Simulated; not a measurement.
# SrTl: the cost of one run

Method: DFT PBE, scalar-relativistic, plane waves, PAW, unless a step names another level.

1 further run of the same task is left out (it didn't finish).

**1. The starting structure**

It takes space group Pm-3m (No. 221, cubic). The conventional cell has a = 4.111 Å, b = 4.111 Å, c = 4.111 Å, α = 90.00°, β = 90.00°, γ = 90.00°. Sr (site symmetry m-3m) is surrounded by 8 Tl at 3.56 Å. Tl (site symmetry m-3m) has 8 Sr at 3.56 Å as nearest neighbours.

Structure file:

```cif
data_structure
_symmetry_space_group_name_H-M 'Pm-3m'
_symmetry_Int_Tables_number 221
_cell_length_a 4.1112
_cell_length_b 4.1112
_cell_length_c 4.1112
_cell_angle_alpha 90.000
_cell_angle_beta 90.000
_cell_angle_gamma 90.000
_cell_volume 69.49
loop_
_atom_site_label
_atom_site_type_symbol
_atom_site_symmetry_multiplicity
_atom_site_Wyckoff_symbol
_atom_site_fract_x
_atom_site_fract_y
_atom_site_fract_z
_atom_site_occupancy
Sr1 Sr 1 a 0.00000 0.00000 0.00000 1
Tl1 Tl 1 b 0.50000 0.50000 0.50000 1
```

The cell was relaxed beforehand at this level, from a distorted copy of a database structure. At a tolerance of 0.05 Å it has space group Pm-3m (No. 221); it has 34.74 Å³/atom, an uncorrected energy of -0.44 eV/atom over the elements.

**2. Bands, states and charges**

File input.yaml:

```yaml
crystal:
  lattice:
    - [4.1112521878, 0.0, 0.0]
    - [0.0, 4.1112521878, 0.0]
    - [0.0, 0.0, 4.1110166497]
  atoms:
    - { symbol: Sr, position: [0.0, 0.0, 0.0] }
    - { symbol: Tl, position: [0.5, 0.5, 0.5] }
basis:
  ecutwfc: 420
kpoints:
  mp_grid: { grid: [14, 14, 14] }
  band_path:
    path:
      - [[0.0, 0.0, 0.0], [0.0, 0.50000955, 0.0], [0.50000955, 0.50000955, 0.0], [0.0, 0.0, 0.0], [0.50000955, 0.50000955, 0.4999809], [0.0, 0.50000955, 0.0]]
      - [[0.50000955, 0.50000955, 0.4999809], [0.50000955, 0.50000955, 0.0]]
    npoints: 14
hamiltonian:
  xc: pbe
scf:
  occupations: { method: gaussian, width: 0.1 }
  n_extra_bands: 6
output:
  forces: true
  stress: true
  eigenvalues: true
  populations: true
  dos: { projected: true, de: 0.02, nscf_kmesh: { grid: [17, 17, 17] } }
  bader: true
```

Run with:

```
dft run input.yaml --threads 1 --pin off --max-ram 2560MiB --backend cpu --events-out ev --progress --plain --runs-dir out
```

Q: Estimate wall time and peak memory on 1 thread of Arm Neoverse V2, shared host.

About 44 s, with a peak of 0.6 GiB.
